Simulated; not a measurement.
I need harmonic frequencies at the relaxed geometry of CH₃GeNO, SMILES O=C=[N][GeH3]. Use the Python package of the program (0.2.0). Settings (for the species named): PBE, def2-SVP basis, multiplicity 1.

The script reads `ch3geno.xyz`:
```text
7

O     0.90960   -2.27120    1.54860
C     0.94260   -1.12820    0.97730
N     1.00090    0.00570    0.39120
Ge   -0.34710    0.69530   -0.54330
H    -0.04710    2.05920   -1.15300
H    -1.63060    0.85860    0.41600
H    -0.76710   -0.28730   -1.68250
```

`ch3geno.py`:
```python
# -*- coding: utf-8 -*-
import dft as az
import numpy as np

mol = az.Crystal.molecule_from_extxyz("ch3geno.xyz")

calculation = mol.calculation().basis(gaussian="def2-SVP").functional("pbe").scf(lower_state_search="standard")
symbols = [site.symbol for site in mol.cartesian_sites]
start = np.array([site.position_ang for site in mol.cartesian_sites], dtype=float)
report = calculation.relax(force_tolerance=0.003).run(threads=1).report
end = np.array(report["positions_ang"])

print("final positions (A) and the move of each atom")
for symbol, xyz, old in zip(symbols, end, start):
    print(f"{symbol:2s} {xyz[0]:10.5f} {xyz[1]:10.5f} {xyz[2]:10.5f}   {np.linalg.norm(xyz - old):7.4f}")

minimum = az.Crystal.molecule()
for symbol, xyz in zip(symbols, end):
    minimum = minimum.atom(symbol, xyz.tolist())
vibrating = (
    minimum.calculation()
    .basis(gaussian="def2-SVP")
    .functional("pbe")
    .scf(lower_state_search="standard")
    .phonons(temperatures=(298.15, 498.15, 100))
)
vib = vibrating.run(threads=1).report["vibrations"]
sums = vib["harmonic_sums"]
modes = [m["omega_inv_cm"] for m in sums["modes_at_gamma"] if m["rigid_motion"] == "no"]
for number, w in enumerate(modes, start=1):
    print(f"mode {number:2d} {w:9.1f} 1/cm {w / 8065.544 * 1000:8.2f} meV")
print("imaginary modes:", sum(w < 0 for w in modes), " zero-point energy:", round(sums["zero_point_energy_ev"], 4), "eV")
print("T (K)   F_vib (eV)   S_vib (meV/K)   C_vib (meV/K)")
for row in zip(sums["temperatures_k"], sums["vibrational_free_energy_ev"], vib["entropy_ev_per_k"], vib["heat_capacity_ev_per_k"]):
    print(f"{row[0]:6.1f} {row[1]:11.4f} {1000 * row[2]:13.4f} {1000 * row[3]:15.4f}")

heavier = vibrating.phonons(masses={"H": 2.014102}).run(threads=1).report["vibrations"]["harmonic_sums"]
print("deuterated (1/cm):", " ".join(f"{m['omega_inv_cm']:.0f}" for m in heavier["modes_at_gamma"] if m["rigid_motion"] == "no"))
print("zero-point energy falls by", round(sums["zero_point_energy_ev"] - heavier["zero_point_energy_ev"], 4), "eV")
```

`python ch3geno.py` gives:
```text
final positions (A) and the move of each atom
O     1.37088   -2.15933    1.69347    0.4963
C     0.98925   -1.24260    1.04811    0.1424
N     0.66537   -0.27206    0.39692    0.4356
Ge   -0.52126    0.71022   -0.60536    0.1855
H     0.22450    2.00172   -1.00489    0.3147
H    -1.75676    1.01997    0.27536    0.2485
H    -0.91078   -0.12583   -1.84930    0.2730
mode  1      19.8 1/cm     2.45 meV
mode  2      65.9 1/cm     8.17 meV
mode  3     465.1 1/cm    57.67 meV
mode  4     574.1 1/cm    71.18 meV
mode  5     587.9 1/cm    72.89 meV
mode  6     614.1 1/cm    76.14 meV
mode  7     629.9 1/cm    78.09 meV
mode  8     839.0 1/cm   104.03 meV
mode  9     840.7 1/cm   104.24 meV
mode 10     845.2 1/cm   104.80 meV
mode 11    1430.3 1/cm   177.33 meV
mode 12    2093.0 1/cm   259.50 meV
mode 13    2102.5 1/cm   260.68 meV
mode 14    2124.8 1/cm   263.44 meV
mode 15    2378.9 1/cm   294.95 meV
imaginary modes: 0  zero-point energy: 0.9678 eV
T (K)   F_vib (eV)   S_vib (meV/K)   C_vib (meV/K)
 298.1      0.8627        0.6080          0.4889
 398.1      0.7938        0.7689          0.6241
 498.1      0.7093        0.9204          0.7281
deuterated (1/cm): 18 64 454 454 476 574 588 599 601 602 1430 1485 1500 1515 2378
zero-point energy falls by 0.1781 eV
```

Notes:
- These settings explore the input space; basis and method may be short of convergence.
- The frequencies are harmonic and unscaled, in a modest basis. The result belongs to the one conformer reached from this start, and soft torsions count as harmonic oscillators.
- Timing: 2.6 min on 1 thread of Arm Neoverse V2, with other jobs on the host, peak memory 0.21 GiB.

(A comment or docstring line of the script was reworded after the run, the code is as it ran; lines on the test bed's own set-up are left out of the output.)
